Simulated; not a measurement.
# Sc4Si: from a guess to a relaxed structure, part 2 of 2

Where does this trial cell of Sc4Si go when cell and atoms are let free?

DFT PBE, scalar-relativistic, plane waves, PAW. Earlier steps stand in the parts before.

### 4 Full relaxation

The end of the coarse run is made exact in the group found at a tolerance of 0.06 Å and reduced to its primitive cell.

Contents of input.yaml:

```yaml
crystal:
  lattice:
    - [4.9954081114, 0.0, 0.0]
    - [0.0, 4.9954081114, 0.0]
    - [0.0, 0.0, 4.9954081114]
  atoms:
    - { symbol: Sc, position: [0.0, 0.0, 0.0] }
    - { symbol: Sc, position: [0.5, 0.0, 0.0] }
    - { symbol: Sc, position: [0.0, 0.5, 0.0] }
    - { symbol: Sc, position: [0.0, 0.0, 0.5] }
    - { symbol: Si, position: [0.5, 0.5, 0.5] }
basis:
  ecutwfc: 420
kpoints:
  mp_grid: { grid: [8, 8, 8] }
hamiltonian:
  xc: pbe
scf:
  occupations: { method: gaussian, width: 0.1 }
output:
  forces: true
  stress: true
  eigenvalues: true
  write_density: true
  write_potential: true
  elf: true
  volumetric_format: npy
relax:
  adjacent_minimum: "off"
  f_tol: 0.01
  max_steps: 80
  cell: { stress_tol: 0.05 }
```

Run with:

```sh
$ dft run input.yaml --threads 1 --pin off --max-ram 2048MiB --backend cpu --events-out ev --progress --plain --runs-dir out
```

Standard output (excerpt; [...] marks lines left out):

```text
Warning: RAYON_NUM_THREADS=1 ignored (pool sized by the plan → 1); use --threads N
[...]
Pseudopotentials: kind: paw
Pseudopotential: Sc, paw, valence charge 11, recommended cutoff 420 eV (normal), Sc.paw
Pseudopotential: Si, paw, valence charge 4, recommended cutoff 420 eV (normal), Si.paw
Functional definition: PBE
[...]
Crystal: 5 atoms, lattice volume = 124.656 Å³
Basis set: ecut = 420 eV, 2469 PW (Γ), exchange–correlation on 72×72×72 points (8 copies of the dense FFT grid, shifted against one another)
Bands: 29, of which v1, the nominal top of the filled ones, is band 24 counted from 1 (23 counted from 0)
Symmetry: 48 space group operations
Space group: Pm-3m (ITA 221), of the structure as read, at distance tolerance 5.0e-5 Å
k-points: 35 of 512
[...]
SCF iter   1: F=—  HF=-9174.321065 eV  |F-HF|=—  |Δ(HF+E_count)|=         —  Δρ=5.18e-3  dr2=3.98e-2  ethr=1.77e-3  ⟨swp⟩=5.6  Hψ=4417  notcnv=0
[...]
  P = ⅓ Tr σ = 0.0047 GPa (0.047 kbar)
--- Band table (eV; the first three rows and the last of 35) ---
[...]
--- Relaxed structure (3 steps of the walk, 3 accepted, 1 SCFs on fresh bases) ---
  F+E_penalty+E_count = -9174.31799120 eV   max|allowed force component| = 1.140e-28 eV/Å   (the final SCF, on the basis selected at the relaxed cell)
  cell:  # Å, volume = 122.4421 Å³
    - [4.9656592064280405, 2.728400754548584e-34, -2.246918268451775e-34]
    - [1.6049416203226965e-35, 4.9656592064280405, -3.209883240645393e-35]
    - [3.209883240645393e-35, -3.209883240645393e-35, 4.9656592064280405]
  atoms:
    - { symbol: Sc, position: [1.1646522655379845e-36, -5.02005286146587e-38, -1.15461215967795e-37] }
    - { symbol: Sc, position: [0.49999999999999994, 4.392546263224199e-38, 3.5140370072838404e-38] }
    - { symbol: Sc, position: [2.6104274924452653e-37, 0.49999999999999994, 6.024063441975964e-38] }
    - { symbol: Sc, position: [2.6104274913567985e-37, -3.137533052978905e-38, 0.49999999999999994] }
    - { symbol: Si, position: [0.49999999999999994, 0.49999999999999994, 0.49999999999999994] }
```

Run time: 32 s. Hardware: 1 thread of Intel Xeon Platinum 8488C (Sapphire Rapids), shared host; peak memory 0.49 GiB.

The steps of the relaxation:

| step | energy from step 1 (eV/cell) | largest force component (eV/Å) | pressure (GPa) | volume (Å³) |
| --- | --- | --- | --- | --- |
| 1 | 0.0000 | 0.0000 | -0.55 | 124.66 |
| 2 | -0.0032 | 0.0000 | -0.25 | 123.46 |
| 3 | -0.0041 | 0.0000 | 0.01 | 122.44 |
| 4 | -0.0038 | 0.0000 | 0.00 | 122.44 |

Step 1 is the start. Step 4 repeats the geometry before it on a plane-wave basis chosen anew for that cell, so its energy need not be comparable with the rows above.

|  | before | after | change |
| --- | --- | --- | --- |
| a (Å) | 4.995 | 4.966 | -0.6 % |
| b (Å) | 4.995 | 4.966 | -0.6 % |
| c (Å) | 4.995 | 4.966 | -0.6 % |
| volume (Å³/atom) | 24.93 | 24.49 | -1.8 % |
| shortest distance (Å) | 2.498 | 2.483 | -0.6 % |
| space group (0.01 Å) | Pm-3m | Pm-3m | same |

Forces and stress were held to the start's 48 operations: a distortion of lower symmetry was not tested.

Density in a lattice plane of the grid's cell (edges 4.97 and 4.97 Å, at 0.500 of the third edge), which holds Sc and Si.

Ten even steps from ' ' (0.04 e/Å³) to '@' (7.46 e/Å³):
```
@@%%**::                                  ::**%%
++++--..                                  ..--++
::....                                      ....
                                                
                                                
                                                
                                                
                                                
                                                
                                                
                                                
                                                
                                                
                                                
                                                
                                                
::....                                      ....
++++--..                                  ..--++
@@%%**::                                  ::**%%
@@@@##--..                              ..--##@@
```
Columns run along the first of these edges and rows up along the second, over one cell in 24 and 20 even steps from the bottom left corner. Atoms in the plane (fractional): Sc at (0.00, 0.00), Si at (0.50, 0.50).

ELF in the same plane.

Ten even steps from ' ' (0.03) to '@' (0.80):
```
--++%%%%++..    ......::::::......    ..++%%%%++
%%%%%%##::      ..::::------::::..      ::##%%%%
####++::      ::--==============--::      ::++##
....        ::==++****######****++==::        ..
        ..::==**##%%%%%%@@%%%%%%##**==::..      
      ..--==**%%@@@@@@@@@@@@@@@@@@%%**==--..    
......::==**##@@@@@@@@@@%%@@@@@@@@@@##**==::....
....::--++##%%@@@@@@%%******%%@@@@@@%%##++--::..
....::--++##%%@@@@%%**++++++**%%@@@@%%##++--::..
....::--++##@@@@@@##++**##**++##@@@@@@##++--::..
....::--++##%%@@@@%%**++++++**%%@@@@%%##++--::..
....::--++##%%@@@@@@%%******%%@@@@@@%%##++--::..
......::==**##@@@@@@@@@@%%@@@@@@@@@@##**==::....
      ..--==**%%@@@@@@@@@@@@@@@@@@%%**==--..    
        ..::==**##%%%%%%@@%%%%%%##**==::..      
....        ::==++****######****++==::        ..
####++::      ::--==============--::      ::++##
%%%%%%##::      ..::::------::::..      ::##%%%%
--++%%%%++..    ......::::::......    ..++%%%%++
  ::##@@**..      ..............      ..**@@##::
```
Columns run along the first of these edges and rows up along the second, over one cell in 24 and 20 even steps from the bottom left corner. Atoms in the plane (fractional): Sc at (0.00, 0.00), Si at (0.50, 0.50).

Both are smooth fields of the valence electrons: close to the nuclei they are not physical.

The highest ELF values outside the cores: 0.81 in the shell around Si, 1.0 Å from Si; 0.59 between the atoms, 1.8 Å from Sc.

### 5 Outcome

What follows sums up all 2 parts. Changes of volume or cell count from the first structure of part 1.

```
                              quantity                                                                      value
symmetry at the end (tolerance 0.05 Å)                                                space group Pm-3m (No. 221)
                     conventional cell  a = 4.966 Å, b = 4.966 Å, c = 4.966 Å, α = 90.00°, β = 90.00°, γ = 90.00°
                                volume                                                              24.49 Å³/atom
              energy over the elements                                                              +0.95 eV/atom
                       gap on the mesh                                                               none (metal)
```

The space group Pm-3m (No. 221) is kept, and the volume per atom grows by 22.1 % from the first guess. With a positive formation energy it can't be a ground state. No finished test with a distortion of lower symmetry is shown, so the end may be a saddle point.
